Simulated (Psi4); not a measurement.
# C2H8OSi (SMILES CC[SiH2]O): CAM-B3LYP/cc-pVDZ (density fitting with cc-pvqz-jkfit, sweep point 5)

What is the vertical ionisation energy of C2H8OSi at CAM-B3LYP/cc-pVDZ (density fitting with cc-pvqz-jkfit, sweep point 5)? The job is set up through a Python script.

Program for the calculation: Psi4 1.11.

2 further runs of the same task are left out: 2 set aside as unsound or not needed.

## Step 1: The structure to begin with

C2H8OSi has 12 atoms, charge 0, and is taken as a singlet. SMILES: `CC[SiH2]O`. The coordinates come from a PBE0-D4/def2-TZVP relaxation. This is one conformer, not always the lowest.

Bond lengths: C1–C2 1.526 Å, C2–Si3 1.868 Å, Si3–O4 1.653 Å, C1–H5 1.094 Å, C1–H6 1.093 Å, C1–H7 1.093 Å, C2–H8 1.096 Å, C2–H9 1.097 Å, Si3–H10 1.494 Å, Si3–H11 1.484 Å, O4–H12 0.957 Å. Some angles: C1–C2–Si3 113.6°, C2–Si3–O4 112.4°, C1–C2–H8 110.5°, C1–C2–H9 110.5°, Si3–C2–H8 108.4°, Si3–C2–H9 107.5°, C2–C1–H5 111.5°, C2–C1–H6 111.3°, C2–C1–H7 111.8°, C2–Si3–H10 108.7°.

## Step 2: The energy at CAM-B3LYP/cc-pVDZ (density fitting with cc-pvqz-jkfit, sweep point 5)

calc.py reads:

```python
import psi4

psi4.set_memory(1600000000)
psi4.set_num_threads(1)
psi4.set_output_file('psi4.out', False)

molecule = psi4.geometry("""
0 1
C     -2.76277959    -0.59545270    -0.24642029
C     -0.36490611    -1.12476499     1.26725034
Si     2.54753979     0.26116015    -0.16742973
O      2.37727546     3.36881476    -0.43388112
H     -2.61670376    -1.32526493    -2.17469682
H     -3.13524461     1.43297932    -0.37548858
H     -4.42460475    -1.46510466     0.61756250
H     -0.55198900    -0.39854324     3.19684969
H     -0.05877048    -3.16680304     1.44979788
H      2.94003590    -0.89478532    -2.71270185
H      4.78214093    -0.23602679     1.45338836
H      1.41370411     4.03947856    -1.81016865
units au
symmetry c1
""")

psi4.set_options({
    'basis': 'cc-pVDZ',
    'puream': True,
    'scf_type': 'df',
    'dft_radial_points': 99,
    'dft_spherical_points': 590,
    'df_basis_scf': 'cc-pvqz-jkfit',
})

e_tot, wfn = psi4.energy("cam-b3lyp", molecule=molecule, return_wfn=True)
print(f'total energy {e_tot:.8f} hartree = {e_tot * 27.211386:.5f} eV')
```

Launch:

```bash
python calc.py
```

psi4.out, shortened:

```text
[...]
  Running in c1 symmetry.
[...]
  Nuclear repulsion =  176.424078339710434
[...]
  Multiplicity = 1
[...]
  Nalpha       = 21
  Nbeta        = 21
[...]
    Number of basis functions: 100
[...]
   @DF-RKS iter   1:  -445.39564401448507   -3.81924e-01   8.16209e-03 DIIS/ADIIS
[...]
   @DF-RKS iter   8:  -445.70502382856745   -7.42601e-08   7.50687e-07 DIIS
[...]
    Orbital Energies [Eh]
    ---------------------
    Doubly Occupied:
       1A    -66.222842     2A    -19.205125     3A    -10.257359
       4A    -10.243866     5A     -5.368337     6A     -3.728955
       7A     -3.726611     8A     -3.725811     9A     -1.076396
      10A     -0.841871    11A     -0.702137    12A     -0.620856
      13A     -0.534542    14A     -0.511807    15A     -0.483211
      16A     -0.450051    17A     -0.425143    18A     -0.415233
      19A     -0.407201    20A     -0.373314    21A     -0.339239
[...]
  @DF-RKS Final Energy:  -445.70502382856745
   => Energetics <=
    Nuclear Repulsion Energy =            176.4240783397104337
    One-Electron Energy =                -962.9248227359246357
    Two-Electron Energy =                 372.8917983907212488
    DFT Exchange-Correlation Energy =     -32.0960778230744381
    Empirical Dispersion Energy =           0.0000000000000000
    VV10 Nonlocal Energy =                  0.0000000000000000
    Total Energy =                       -445.7050238285674482
[...]
 Multipole Moments:
 ------------------------------------------------------------------------------------
     Multipole            Electronic (a.u.)      Nuclear  (a.u.)        Total (a.u.)
 ------------------------------------------------------------------------------------
 L = 1.  Multiply by 2.5417464519 to convert [e a0] to [Debye]
 Dipole X            :          3.9111154           -4.4557490           -0.5446337
 Dipole Y            :          2.8770999           -3.0051931           -0.1280932
 Dipole Z            :         -0.0857469           -0.1933932           -0.2791401
 Magnitude           :                                                    0.6252622
[...]
```

On the terminal:

```text
total energy -445.70502383 hartree = -12128.25145 eV
```

It took 39 s on 1 thread of Intel Xeon Platinum 8259CL at 2.50GHz (Skylake/Cascade Lake), shared host; peak memory 1.3 GiB.

## Step 3: The doublet cation at the same level

calc.py reads:

```python
import psi4

psi4.set_memory('1600 MB')
psi4.set_num_threads(1)
psi4.set_output_file('run.log', False)

geom = psi4.geometry("""
1 2
C     -2.76277959    -0.59545270    -0.24642029
C     -0.36490611    -1.12476499     1.26725034
Si     2.54753979     0.26116015    -0.16742973
O      2.37727546     3.36881476    -0.43388112
H     -2.61670376    -1.32526493    -2.17469682
H     -3.13524461     1.43297932    -0.37548858
H     -4.42460475    -1.46510466     0.61756250
H     -0.55198900    -0.39854324     3.19684969
H     -0.05877048    -3.16680304     1.44979788
H      2.94003590    -0.89478532    -2.71270185
H      4.78214093    -0.23602679     1.45338836
H      1.41370411     4.03947856    -1.81016865
units bohr
symmetry c1
""")

options = {'reference': 'uks', 'puream': True, 'scf_type': 'df', 'dft_radial_points': 99, 'dft_spherical_points': 590, 'df_basis_scf': 'cc-pvqz-jkfit', 'maxiter': 100}
psi4.set_options(options)

e, wfn = psi4.energy("cam-b3lyp/cc-pVDZ", molecule=geom, return_wfn=True)
print(f'total energy {e:.8f} hartree = {e * 27.211386:.5f} eV')
```

Launch:

```bash
python calc.py
```

run.log, shortened:

```text
[...]
  Running in c1 symmetry.
[...]
  Nuclear repulsion =  176.424078339710434
[...]
  Multiplicity = 2
[...]
  Nalpha       = 21
  Nbeta        = 20
[...]
    Number of basis functions: 100
[...]
   @DF-UKS iter   1:  -445.00010244938750    1.36177e-02   7.73398e-03 DIIS/ADIIS
[...]
   @DF-UKS iter  16:  -445.33056602527688   -3.09554e-08   5.36148e-07 DIIS
[...]
   @S^2 Observed:                7.579839023E-01
[...]
    Orbital Energies [Eh]
    ---------------------
    Alpha Occupied:
       1A    -66.474415     2A    -19.474946     3A    -10.520279
       4A    -10.468036     5A     -5.620411     6A     -3.981867
       7A     -3.979589     8A     -3.976241     9A     -1.335196
      10A     -1.086974    11A     -0.938556    12A     -0.863549
      13A     -0.779249    14A     -0.747922    15A     -0.714984
      16A     -0.687704    17A     -0.672360    18A     -0.651247
      19A     -0.632495    20A     -0.606258    21A     -0.605087
    Alpha Virtual:
      22A     -0.135484    23A     -0.095021    24A     -0.071579
      25A     -0.054242    26A     -0.045268    27A     -0.033104
[...]
  @DF-UKS Final Energy:  -445.33056602527688
   => Energetics <=
    Nuclear Repulsion Energy =            176.4240783397104337
    One-Electron Energy =                -952.8364793140470965
    Two-Electron Energy =                 362.9539294968606100
    DFT Exchange-Correlation Energy =     -31.8720945478008701
    Empirical Dispersion Energy =           0.0000000000000000
    VV10 Nonlocal Energy =                  0.0000000000000000
    Total Energy =                       -445.3305660252768803
[...]
 Multipole Moments:
 ------------------------------------------------------------------------------------
     Multipole            Electronic (a.u.)      Nuclear  (a.u.)        Total (a.u.)
 ------------------------------------------------------------------------------------
 L = 1.  Multiply by 2.5417464519 to convert [e a0] to [Debye]
 Dipole X            :          3.7716424           -4.4557490           -0.6841067
 Dipole Y            :          2.4397755           -3.0051931           -0.5654176
 Dipole Z            :          0.0227393           -0.1933932           -0.1706539
 Magnitude           :                                                    0.9037819
[...]
```

Standard output:

```text
total energy -445.33056603 hartree = -12118.06193 eV
```

Wall time 1.7 min (1 thread of Intel Xeon Platinum 8259CL at 2.50GHz (Skylake/Cascade Lake), shared host); peak memory 1.3 GiB.

## Step 4: Summary of results

At CAM-B3LYP/cc-pVDZ (density fitting with cc-pvqz-jkfit, sweep point 5):

| quantity | value |
| --- | --- |
| singlet C2H8OSi: total energy | -445.70502 Eh |
| singlet C2H8OSi: dipole moment | 1.59 D |
| singlet C2H8OSi: HOMO energy | -9.23 eV |
| singlet C2H8OSi: LUMO energy | 1.95 eV |
| singlet C2H8OSi: HOMO–LUMO gap | 11.18 eV |
| doublet cation: total energy | -445.33057 Eh |
| doublet cation: HOMO energy (highest over α and β) | -16.05 eV |
| doublet cation: LUMO energy (lowest over α and β) | -11.15 eV |
| doublet cation: ⟨S²⟩ | 0.758 |
| vertical ionisation energy (to the doublet cation) | 10.190 eV |

What this shows: The vertical ionisation energy comes to 10.19 eV (983 kJ/mol). The negative HOMO energy of the first species, 9.23 eV, lies 0.96 eV below that difference.
